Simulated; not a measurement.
# CH3Cl2In: a reaction over two bond lengths

A grid of calculations on CH₃Cl₂In, to see where the energy is lowest and how it rises around there.

The runs use an electronic-structure code; RKS SPW92 (LDA)/def2-SVP.

### 1 Reference run: CH₃Cl₂In, relaxed

The input, input.yaml:

```yaml
crystal:
  periodic: [false, false, false]
  atoms:
    - { symbol: In, position_ang: [-0.64959, 0.818927, -0.5241] }
    - { symbol: Cl, position_ang: [-1.591896, -1.469887, 0.88853] }
    - { symbol: C, position_ang: [1.084531, -0.246964, 0.175343] }
    - { symbol: H, position_ang: [0.11868, -1.101855, 0.689433] }
    - { symbol: Cl, position_ang: [-2.316817, 2.200344, -1.419905] }
    - { symbol: H, position_ang: [1.692262, -0.586356, -0.686975] }
    - { symbol: H, position_ang: [1.66283, 0.38589, 0.877673] }
basis:
  gaussian: { orbitals: def2-SVP }
hamiltonian:
  xc: lda
output:
  forces: true
relax:
  f_tol: 0.02
  max_steps: 120
  constraints: [{ distance: [1, 3] }, { distance: [0, 1] }, { distance: [2, 3] }]
  escape_saddle: false
```

Run with:

```sh
$ dft run input.yaml --threads 1 --pin off --max-ram 2560MiB --backend cpu --events-out ev --progress --plain --runs-dir out
```

Standard output (excerpt; [...] marks lines left out):

```text
Warning: RAYON_NUM_THREADS=1 ignored (pool sized by the plan → 1); use --threads N
[...]
Functional definition: SPW92
[...]
1038 factors; their error is unknown
[...]
mean field -31196.86900273 eV, -1146.4637898530 hartree, gradient 4.2e-5 eV, S^2 0.000000; 0 other end points of the search recorded, 0 dependent functions left out
[...]
reference -31196.86904250 eV, -1146.4637913146 hartree; 32, 32 occupied and 59, 59 virtual orbitals, 1038 factors
relax step   1: F+E_penalty+E_count = -31196.86900273 eV  Δ(F+E_penalty+E_count) = +0.000e0 eV  max|allowed force component| = 3.637e-1 eV/Å  Δτ_max = 0.0000 Å  (28 SCF iters, accepted)
[...]
relax step   3: F+E_penalty+E_count = -31196.89302715 eV  Δ(F+E_penalty+E_count) = -4.056e-3 eV  max|allowed force component| = 7.016e-2 eV/Å  Δτ_max = 0.0195 Å  (30 SCF iters, accepted)
[...]
relax step   4: F+E_penalty+E_count = -31196.89327824 eV  Δ(F+E_penalty+E_count) = -2.511e-4 eV  max|allowed force component| = 1.283e-2 eV/Å  Δτ_max = 0.0044 Å  (32 SCF iters, accepted)
  distance Cl 1 - H 3 held at 1.761010 Å   reaction = -8.3946e-1 eV/Å
  distance In 0 - Cl 1 held at 2.849936 Å   reaction = +1.4062e0 eV/Å
  distance C 2 - H 3 held at 1.388523 Å   reaction = +2.0084e0 eV/Å
1038 factors; their error is unknown
mean field -31196.89327824 eV, -1146.4646819617 hartree, gradient 1.6e-5 eV, S^2 0.000000; 1 other end points of the search recorded, 0 dependent functions left out
[...]
reference -31196.89331802 eV, -1146.4646834235 hartree; 32, 32 occupied and 59, 59 virtual orbitals, 1038 factors
Total energy: -31196.89331802 eV, -1146.4646834235 hartree
Atom 0 at    -0.626950     0.810782    -0.518181 Å, force    -0.466784    -1.130888     0.697108 eV/Å
Atom 1 at    -1.598958    -1.469921     0.887425 Å, force    -0.334516     0.944604    -0.596097 eV/Å
Atom 2 at     1.065298    -0.231736     0.165134 Å, force    -1.386253    -1.242463     0.751688 eV/Å
Atom 3 at     0.109627    -1.094432     0.685175 Å, force     2.196211     1.428151    -0.849755 eV/Å
Atom 4 at    -2.270872     2.163288    -1.395135 Å, force    -0.004172     0.002769    -0.001679 eV/Å
Atom 5 at     1.676273    -0.577326    -0.695153 Å, force    -0.001772     0.002357     0.005017 eV/Å
Atom 6 at     1.645583     0.399444     0.870734 Å, force    -0.002714    -0.004531    -0.006282 eV/Å
Dipole moment:     0.627939     0.524115    -0.315056 e Å
```

Wall time 9.8 s (1 thread of Arm Neoverse V1, shared host); peak memory 0.13 GiB.

The steps of the relaxation:

| step | energy from step 1 (eV) | largest force component (eV/Å) |
| --- | --- | --- |
| 1 | 0.0000 | 0.3637 |
| 2 | -0.0200 | 0.1777 |
| 3 | -0.0240 | 0.0702 |
| 4 | -0.0243 | 0.0128 |

Close pairs (by a distance rule), those that changed most:

```csv
bond,before (Å),after (Å),change (Å)
In1–C3,2.152,2.102,-0.051
In1–Cl5,2.343,2.302,-0.041
C3–H7,1.108,1.110,+0.002
C3–H6,1.108,1.110,+0.002
In1–Cl2,2.850,2.850,+0.000
```

### 2 Setting up the map

- distance Cl2–H4 (bond that forms): 13 values from 1.197 to 2.397 Å
- distance In1–Cl2 (bond that breaks): 13 values from 2.196 to 3.996 Å

Relaxed at each point: all other coordinates. Energies count from a guessed transition structure relaxed with its forming and breaking bonds held. Points are written as (first, second).

Below, 3 of the grid's runs; all are launched alike.

### 3 Point (1.702 Å, 3.810 Å)

The input, input.yaml:

```yaml
crystal:
  periodic: [false, false, false]
  atoms:
    - { symbol: In, position_ang: [-0.376876, 1.184716, -0.747083] }
    - { symbol: Cl, position_ang: [-1.313768, -1.955858, 1.195886] }
    - { symbol: C, position_ang: [0.887217, -0.202031, 0.143355] }
    - { symbol: H, position_ang: [0.002002, -1.028857, 0.642511] }
    - { symbol: Cl, position_ang: [-2.249146, 2.298404, -1.478799] }
    - { symbol: H, position_ang: [1.540251, -0.630388, -0.650224] }
    - { symbol: H, position_ang: [1.510322, 0.334114, 0.894356] }
basis:
  gaussian: { orbitals: def2-SVP }
hamiltonian:
  xc: lda
output:
  forces: true
relax:
  f_tol: 0.02
  max_steps: 50
  escape_saddle: false
  constraints: [{ distance: [1, 3] }, { distance: [0, 1] }]
scf:
  lower_state_search: "off"
```

Run with:

```sh
$ dft run input.yaml --threads 1 --pin off --max-ram 2560MiB --backend cpu --events-out ev --progress --plain --runs-dir out
```

Standard output (excerpt; [...] marks lines left out):

```text
Warning: RAYON_NUM_THREADS=1 ignored (pool sized by the plan → 1); use --threads N
[...]
[... 1 set-up line as earlier in the session ...]
[...]
1038 factors; their error is unknown
[...]
mean field -31195.92668561 eV, -1146.4291603375 hartree, gradient 2.9e-6 eV, S^2 0.000000; 0 other end points of the search recorded, 0 dependent functions left out
[...]
reference -31195.92672451 eV, -1146.4291617671 hartree; 32, 32 occupied and 59, 59 virtual orbitals, 1038 factors
relax step   1: F+E_penalty+E_count = -31195.92668561 eV  Δ(F+E_penalty+E_count) = +0.000e0 eV  max|allowed force component| = 4.193e-1 eV/Å  Δτ_max = 0.0000 Å  (20 SCF iters, accepted)
[...]
relax step   4: F+E_penalty+E_count = -31195.95517674 eV  Δ(F+E_penalty+E_count) = -1.113e-3 eV  max|allowed force component| = 2.716e-2 eV/Å  Δτ_max = 0.0109 Å  (23 SCF iters, accepted)
[...]
  distance Cl 1 - H 3 held at 1.702000 Å   reaction = -1.4176e-1 eV/Å
  distance In 0 - Cl 1 held at 3.810000 Å   reaction = +3.4961e-1 eV/Å
Total energy: -31195.95551423 eV, -1146.4302197698 hartree
Atom 0 at    -0.353082     1.196929    -0.754248 Å, force    -0.087693    -0.278635     0.172294 eV/Å
Atom 1 at    -1.264947    -1.948738     1.192386 Å, force    -0.018672     0.215844    -0.135145 eV/Å
Atom 2 at     0.870551    -0.214104     0.150572 Å, force    -0.009494    -0.013266     0.008104 eV/Å
Atom 3 at    -0.001081    -0.970998     0.606322 Å, force     0.111157     0.087295    -0.052357 eV/Å
Atom 4 at    -2.254140     2.283459    -1.469563 Å, force    -0.003874    -0.004888     0.002977 eV/Å
Atom 5 at     1.516404    -0.658329    -0.639593 Å, force     0.004351    -0.005155    -0.001107 eV/Å
Atom 6 at     1.486298     0.311882     0.914127 Å, force     0.004226    -0.001195     0.005235 eV/Å
Dipole moment:     0.773961     1.034768    -0.631162 e Å
Checks for a lower state left out: stability, starts, cluster_reference, orbital_swaps, neighbouring_geometries, increment
```

Wall time 7.9 s (1 thread of Arm Neoverse V1, shared host); peak memory 0.12 GiB.

Step by step:

| step | energy from step 1 (eV) | largest force component (eV/Å) |
| --- | --- | --- |
| 1 | 0.0000 | 0.4193 |
| 2 | -0.0182 | 0.2521 |
| 3 | -0.0274 | 0.1139 |
| 4 | -0.0285 | 0.0272 |
| 5 | -0.0288 | 0.0133 |

Distances of close pairs at the start and the end, largest changes first:

```csv
bond,before (Å),after (Å),change (Å)
C3–H4,1.310,1.241,-0.069
In1–Cl5,2.298,2.304,+0.005
In1–C3,2.077,2.075,-0.002
C3–H7,1.113,1.113,-0.000
C3–H6,1.113,1.113,-0.000
```

Energy on the map's scale: 0.94 eV.

### 4 The run at (2.397 Å, 2.388 Å)

The input, input.yaml:

```yaml
crystal:
  periodic: [false, false, false]
  atoms:
    - { symbol: In, position_ang: [-0.818176, 0.578537, -0.377107] }
    - { symbol: Cl, position_ang: [-1.852341, -1.256138, 0.748511] }
    - { symbol: C, position_ang: [1.051378, -0.23772, 0.16882] }
    - { symbol: H, position_ang: [0.534669, -1.052941, 0.667869] }
    - { symbol: Cl, position_ang: [-2.202761, 2.132496, -1.374289] }
    - { symbol: H, position_ang: [1.658693, -0.568009, -0.695101] }
    - { symbol: H, position_ang: [1.62854, 0.403874, 0.861296] }
basis:
  gaussian: { orbitals: def2-SVP }
hamiltonian:
  xc: lda
output:
  forces: true
relax:
  f_tol: 0.02
  max_steps: 50
  escape_saddle: false
  constraints: [{ distance: [1, 3] }, { distance: [0, 1] }]
scf:
  lower_state_search: "off"
```

Run with:

```sh
$ dft run input.yaml --threads 1 --pin off --max-ram 2560MiB --backend cpu --events-out ev --progress --plain --runs-dir out
```

Standard output (excerpt; [...] marks lines left out):

```text
Warning: RAYON_NUM_THREADS=1 ignored (pool sized by the plan → 1); use --threads N
[...]
[... 1 set-up line as earlier in the session ...]
[...]
1038 factors; their error is unknown
[...]
mean field -31198.47528988 eV, -1146.5228198169 hartree, gradient 1.4e-6 eV, S^2 0.000000; 0 other end points of the search recorded, 0 dependent functions left out
[...]
reference -31198.47533063 eV, -1146.5228213144 hartree; 32, 32 occupied and 59, 59 virtual orbitals, 1038 factors
relax step   1: F+E_penalty+E_count = -31198.47528988 eV  Δ(F+E_penalty+E_count) = +0.000e0 eV  max|allowed force component| = 7.949e-1 eV/Å  Δτ_max = 0.0000 Å  (18 SCF iters, accepted)
[...]
relax step   2: F+E_penalty+E_count = -31198.49352241 eV  Δ(F+E_penalty+E_count) = -1.823e-2 eV  max|allowed force component| = 2.275e-1 eV/Å  Δτ_max = 0.0213 Å  (21 SCF iters, accepted)
[...]
  distance Cl 1 - H 3 held at 2.397000 Å   reaction = -7.1165e-1 eV/Å
  distance In 0 - Cl 1 held at 2.388000 Å   reaction = +2.7351e-1 eV/Å
Total energy: -31198.49510381 eV, -1146.5235479657 hartree
Atom 0 at    -0.821530     0.567801    -0.370468 Å, force    -0.113239    -0.220175     0.135293 eV/Å
Atom 1 at    -1.861943    -1.264372     0.753466 Å, force    -0.600343     0.150548    -0.105639 eV/Å
Atom 2 at     1.054719    -0.235139     0.167273 Å, force     0.009368     0.012865    -0.007852 eV/Å
Atom 3 at     0.526718    -1.077435     0.683011 Å, force     0.698122     0.059214    -0.023451 eV/Å
Atom 4 at    -2.182698     2.137578    -1.377073 Å, force     0.004465    -0.002226     0.001476 eV/Å
Atom 5 at     1.657430    -0.549646    -0.705563 Å, force     0.000897    -0.002808    -0.004229 eV/Å
Atom 6 at     1.627306     0.421313     0.849353 Å, force     0.000730     0.002582     0.004402 eV/Å
Dipole moment:     0.630887     0.185439    -0.103574 e Å
Checks for a lower state left out: stability, starts, cluster_reference, orbital_swaps, neighbouring_geometries, increment
```

Run time: 4.8 s. Hardware: 1 thread of Arm Neoverse V1, shared host; peak memory 0.12 GiB.

On the map this point reads −1.60 eV.

[end of part 1 of 2]
